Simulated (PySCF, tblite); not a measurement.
# C₄H₇ClNO radical: geometry, infrared bands and EPR parameters

Wanted: the infrared bands and EPR parameters of C₄H₇ClNO radical (`NC(=O)[CH]CCCl`), by calculation.

Programs: tblite 0.8.0 and PySCF 2.14.0, with density-fitted response routines of our own. Each step states its level of theory. These are calculated values for one molecule in the gas phase, unless marked as measured. Atoms count from 0, in the outputs and in this text.

## (1) The starting structure

14 atoms, charge 0, multiplicity 2; geometry from: force field or distance geometry start.

Bonds of the start (Å): N0–C1 1.36, C1–O2 1.23, C1–C3 1.46, C3–C4 1.50, C4–C5 1.53, C5–Cl6 1.79, N0–H7 1.02, N0–H8 1.01, C3–H9 1.07, C4–H10 1.09, C4–H11 1.10, C5–H12 1.10, C5–H13 1.09.

## (2) Optimising the geometry with GFN2-xTB

Job settings and geometry (Å):

```
{"job": {"kind": "relax", "xc": "GFN2-xTB", "basis": "xTB"}, "charge": 0, "multiplicity": 2}
N      2.293900     1.013800     0.605000
C      1.097400     0.394800     0.801900
O      0.531100     0.389800     1.888500
C      0.576100    -0.283700    -0.380100
C     -0.722900    -1.028300    -0.265500
C     -1.946800    -0.113700    -0.356100
Cl    -2.093400     0.635800    -1.971300
H      2.702900     1.512000     1.393100
H      2.778700     1.020100    -0.276100
H      1.061400    -0.177600    -1.324100
H     -0.757600    -1.583600     0.670600
H     -0.766100    -1.784300    -1.066100
H     -2.860300    -0.688200    -0.169300
H     -1.895200     0.692600     0.382400
```

Run with:

```console
$ OMP_NUM_THREADS=1 python probes_run.py task.json out
```

The driver reads the jobs from task.json and runs them one after another.

The program printed:

```text
step      E/eV     max force
  0    -642.38039    1.286
  1    -642.41479    0.425
  2    -642.42235    0.314
  3    -642.43127    0.184
  4    -642.43382    0.126
  5    -642.43612    0.104
  6    -642.43701    0.081
  7    -642.43765    0.063
  8    -642.43809    0.066
  9    -642.43847    0.048
 10    -642.43877    0.048
 11    -642.43904    0.049
 12    -642.43934    0.045
 13    -642.43968    0.041
 14    -642.44001    0.046
 15    -642.44028    0.040
 16    -642.44048    0.039
 17    -642.44064    0.034
 18    -642.44078    0.030
 19    -642.44090    0.028
 20    -642.44101    0.027
 21    -642.44112    0.031
 22    -642.44123    0.027
 23    -642.44135    0.031
 24    -642.44149    0.031
 25    -642.44164    0.032
 26    -642.44179    0.029
 27    -642.44190    0.021
 28    -642.44197    0.017
 29    -642.44202    0.018
 30    -642.44206    0.020
 31    -642.44210    0.019
 32    -642.44217    0.030
 33    -642.44227    0.038
 34    -642.44239    0.034
 35    -642.44252    0.037
 36    -642.44265    0.033
 37    -642.44280    0.033
 38    -642.44300    0.046
 39    -642.44322    0.042
 40    -642.44340    0.031
 41    -642.44351    0.030
 42    -642.44360    0.025
 43    -642.44367    0.023
 44    -642.44373    0.022
 45    -642.44378    0.024
 46    -642.44384    0.021
 47    -642.44391    0.026
 48    -642.44396    0.016
 49    -642.44399    0.016
 50    -642.44401    0.015
 51    -642.44404    0.018
 52    -642.44407    0.017
 53    -642.44409    0.012
 54    -642.44411    0.012
 55    -642.44414    0.017
 56    -642.44417    0.021
 57    -642.44420    0.013
 58    -642.44422    0.010
 59    -642.44423    0.010
 60    -642.44424    0.013
 61    -642.44425    0.009
```

Relaxation path: (not every step is listed)

```
step  energy from step 0 (eV)  largest force (eV/Å)
   0                   0.0000                1.2859
   1                  -0.0344                0.4247
   2                  -0.0420                0.3144
   3                  -0.0509                0.1842
   4                  -0.0534                0.1261
   5                  -0.0557                0.1043
   6                  -0.0566                0.0810
   7                  -0.0573                0.0625
   8                  -0.0577                0.0656
  12                  -0.0589                0.0455
  16                  -0.0601                0.0386
  20                  -0.0606                0.0270
  24                  -0.0611                0.0306
  28                  -0.0616                0.0174
  32                  -0.0618                0.0303
  36                  -0.0623                0.0330
  40                  -0.0630                0.0311
  44                  -0.0633                0.0220
  48                  -0.0636                0.0164
  52                  -0.0637                0.0173
  56                  -0.0638                0.0207
  57                  -0.0638                0.0128
  58                  -0.0638                0.0102
  59                  -0.0638                0.0099
  60                  -0.0639                0.0127
  61                  -0.0639                0.0086
```

Distances of close pairs at the start and the end, largest changes first:

```
  bond  before (Å)  after (Å)  change (Å)
 C3–C4       1.502      1.475      -0.026
 C1–C3       1.459      1.436      -0.023
 N0–H7       1.018      1.006      -0.012
C4–H11       1.102      1.090      -0.012
 C3–H9       1.067      1.077      +0.011
 N0–C1       1.361      1.370      +0.009
 C4–C5       1.531      1.538      +0.007
C5–Cl6       1.787      1.780      -0.007
```

The end geometry stands in the next job.

## (3) Vibrational analysis with GFN2-xTB

Job settings and geometry (Å):

```
{"job": {"kind": "ir", "xc": "GFN2-xTB", "basis": "xTB"}, "charge": 0, "multiplicity": 2}
N      2.268417     1.003660     0.602288
C      1.084542     0.338232     0.783609
O      0.520992     0.331820     1.874328
C      0.577684    -0.349823    -0.370854
C     -0.709560    -1.064525    -0.277303
C     -1.902074    -0.095447    -0.339476
Cl    -1.994005     0.699901    -1.928705
H      2.616405     1.560005     1.364491
H      2.668176     1.135952    -0.308557
H      1.078923    -0.260706    -1.320339
H     -0.772556    -1.541703     0.706039
H     -0.807264    -1.808324    -1.068643
H     -2.839122    -0.632689    -0.197816
H     -1.791236     0.683172     0.413968
```

The program printed:

```text
mode    cm-1     km/mol
  1      -8.4      9.44
  2      63.2      9.35
  3     122.1      4.05
  4     192.8     10.14
  5     231.9    239.46
  6     276.4      7.12
  7     377.9      7.58
  8     437.5     19.64
  9     447.6     13.30
 10     543.6     15.10
 11     591.6     10.12
 12     674.6     11.36
 13     683.1     46.50
 14     821.3      8.13
 15     911.9      4.26
 16     957.3      7.67
 17     992.3      4.60
 18    1043.0      2.41
 19    1115.7      4.45
 20    1122.0     28.96
 21    1194.6     10.20
 22    1212.4    126.48
 23    1248.7     28.81
 24    1285.0     23.06
 25    1364.3     47.71
 26    1421.0      4.94
 27    1430.1      3.79
 28    1444.5     92.12
 29    1617.9    263.28
 30    2944.8      1.36
 31    2984.9      4.77
 32    2990.8      7.63
 33    3003.8      6.67
 34    3102.2     14.35
 35    3480.9     25.39
 36    3554.6      6.26
```

Which atoms move in the most intense modes:

```
cm⁻¹  km/mol                                  atoms
 232   239.5              H8 66 %, N0 18 %, H7 14 %
 683    46.5                       C1 44 %, C3 23 %
1122    29.0    H9 32 %, C4 20 %, H12 15 %, C3 11 %
1212   126.5              C1 28 %, H9 20 %, H7 10 %
1249    28.8  H13 36 %, H12 22 %, C5 13 %, H11 11 %
1364    47.7              C3 38 %, C1 24 %, H9 15 %
1444    92.1              H8 40 %, H7 33 %, N0 16 %
1618   263.3                       C1 61 %, O2 31 %
```

## (4) g tensor and hyperfine couplings: B3LYP/pcH-1

Same as in step 3 but for these lines:

```diff
@@ -1,2 +1,2 @@
-{"job": {"kind": "ir", "xc": "GFN2-xTB", "basis": "xTB"}, "charge": 0, "multiplicity": 2}
+{"job": {"kind": "epr", "basis": "pcH-1"}, "charge": 0, "multiplicity": 2}
 N      2.268417     1.003660     0.602288
```

With the program's defaults for keys left out, this is: UKS B3LYP, pcH-1 on C Cl H N O, non-relativistic, mean-field spin-orbit, GIAO.

The program printed:

```text
UKS, coarse grid
  cycle   1  E = -746.64455481  |g| = 6.57e-01
  cycle   2  E = -745.29488463  |g| = 1.75e+00
  cycle   3  E = -746.77220122  |g| = 2.84e-01
  cycle   4  E = -746.81134408  |g| = 9.47e-02
  cycle   5  E = -746.81521495  |g| = 2.51e-02
  cycle   6  E = -746.81549079  |g| = 1.62e-02
  cycle   7  E = -746.81561936  |g| = 5.09e-03
  cycle   8  E = -746.81564488  |g| = 3.10e-03
  cycle   9  E = -746.81565281  |g| = 9.94e-04
UKS, final grid
  cycle   1  E = -746.81565091  |g| = 1.16e-03
  cycle   2  E = -746.81564986  |g| = 2.24e-03
  cycle   3  E = -746.81565171  |g| = 3.53e-04
  cycle   4  E = -746.81565179  |g| = 1.89e-04
  cycle   5  E = -746.81565184  |g| = 8.95e-05
  cycle   6  E = -746.81565185  |g| = 1.89e-05
E = -746.81565185 Eh   <S^2> = 0.7554 (exact 0.7500)
g shifts (ppm)      1          2          3
  rmc          -172       -172       -172
  gc             -3         39         36
  oz_so        -142       1242       3400
  total        -318       1109       3264
hyperfine (MHz)  atom isotope    a_iso     a_fc   dipolar eigenvalues
    0   14N       1.09       1.08     -3.43     -2.74      6.17
    1   13C     -36.57     -36.61     -6.30      0.80      5.50
    2   17O      -9.07      -8.86    -42.53     20.57     21.95
    3   13C      76.72      76.88    -71.83    -71.22    143.05
    4   13C     -27.71     -27.72     -2.13      0.76      1.37
    5   13C      72.91      72.91     -5.64     -5.31     10.94
    6  35Cl       1.12       1.12     -1.34     -0.42      1.77
    7    1H      -6.21      -6.22     -4.39     -2.47      6.86
    8    1H      -4.57      -4.58     -3.97     -1.16      5.13
    9    1H     -56.14     -56.13    -33.95     -1.29     35.23
   10    1H      48.91      48.91     -4.80     -3.40      8.19
   11    1H      19.07      19.07     -4.24     -3.83      8.07
   12    1H       7.13       7.13     -3.28     -1.84      5.12
   13    1H      -4.06      -4.06     -4.74     -1.51      6.25
```

It took 80 s on 1 thread of Arm Neoverse V1, shared host; peak memory 0.95 GiB.

Principal g values 2.00200, 2.00343, 2.00558; g(iso) = 2.00367, against 2.00232 for a free electron.

Mean a(iso) over the nuclei that a row names, and the largest dipolar term of the row (other rows stand at the frozen geometry):

```
  nuclei  isotope  a(iso) (MHz)  a(iso) (G, at g = 2.0023)  largest dipolar term (MHz)
      C3      13C          76.7                       27.4                       143.0
      C5      13C          72.9                       26.0                        10.9
      H9       1H         -56.1                      -20.0                        35.2
      C1      13C         -36.6                      -13.0                        -6.3
H10, H11       1H          34.0                       12.1                         8.2
      C4      13C         -27.7                       -9.9                        -2.1
      O2      17O          -9.1                       -3.2                       -42.5
      H7       1H          -6.2                       -2.2                         6.9
      H8       1H          -4.6                       -1.6                         5.1
H12, H13       1H           1.5                        0.5                         6.2
     Cl6     35Cl           1.1                        0.4                         1.8
      N0      14N           1.1                        0.4                         6.2
```

Mulliken spin populations:

N0 0.06; C1 -0.07; O2 0.14; C3 0.92; C4 -0.07; C5 0.05; Cl6 0.00; H7 0.00; H8 0.00; H9 -0.04; H10 0.02; H11 0.01; H12 0.01; H13 0.00

In first order the couplings over 0.8 MHz of 1H, 35Cl, 14N give 858 distinct lines over 51.2 G, if the averaged nuclei exchange fast.

The fields below are evaluated on a grid from the run's orbitals.

ELF in a plane through or near 5 of the atoms.

Values, 10 rows by 14 columns:
```
0.00 0.00 0.00 0.00 0.00 0.00 0.00 0.00 0.00 0.00 0.00 0.00 0.00 0.00
0.00 0.00 0.00 0.00 0.00 0.03 0.02 0.00 0.00 0.00 0.00 0.00 0.00 0.00
0.00 0.00 0.00 0.00 0.31 0.65 0.49 0.09 0.01 0.02 0.01 0.00 0.00 0.00
0.00 0.00 0.24 0.41 0.07 0.73 0.71 0.12 0.63 0.34 0.70 0.59 0.00 0.00
0.00 0.00 0.87 1.00 0.48 0.51 0.41 0.02 0.70 0.34 1.00 0.96 0.01 0.00
0.00 0.00 0.08 0.56 0.58 0.34 0.74 0.52 0.37 0.53 0.30 0.03 0.00 0.00
0.00 0.00 0.04 0.94 0.97 0.03 0.79 0.49 0.04 0.38 0.46 0.11 0.00 0.00
0.00 0.00 0.00 0.60 0.28 0.11 0.95 0.28 0.06 0.54 0.53 0.14 0.00 0.00
0.00 0.00 0.00 0.00 0.00 0.01 0.15 0.01 0.01 0.11 0.08 0.00 0.00 0.00
0.00 0.00 0.00 0.00 0.00 0.00 0.00 0.00 0.00 0.00 0.00 0.00 0.00 0.00
```
The map spans 11.7 Å across and 8.5 Å up, centred on the molecule. Atoms in the plane (x, y in Å): N0 (-2.5, 0.0), C5 (1.8, 0.3), H7 (-3.3, 0.6), H8 (-2.7, -1.0), H12 (2.8, 0.7).

On the surface of density 0.002 e/bohr³ the electrostatic potential runs from -1.87 V near O2 to 2.17 V near H8.

The spin density lies nearest to C3 58 %; O2 11 %; H9 8 %.

## (5) What came out

```
                                 quantity                  value
strongest single infrared mode (GFN2-xTB)  1618 cm⁻¹, 263 km/mol
             zero-point energy (GFN2-xTB)          65.6 kcal/mol
                           g(iso) (B3LYP)                2.00367
                                     ⟨S²⟩     0.755 (exact 0.75)
       largest a(iso) (averaged by class)    13C on C3, 76.7 MHz
    surface potential, least and greatest     -1.87 V and 2.17 V
```

What this shows: Relaxing lowered the energy by 0.064 eV in 61 steps; the close pair that moved most is C3–C4, from 1.502 to 1.475 Å. The lowest mode is slightly imaginary (8i cm⁻¹), a soft motion within the noise of the Hessian, so the minimum is not strictly shown. The strongest single mode, at 1618 cm⁻¹, moves mainly C1 and O2. Unscaled tight-binding wavenumbers are off by several per cent, some by more. Its intensities can rank the bands wrongly. Most of the unpaired spin sits on C3 (0.92 e). The isotropic g lies 1.4 ppt above the free-electron value.
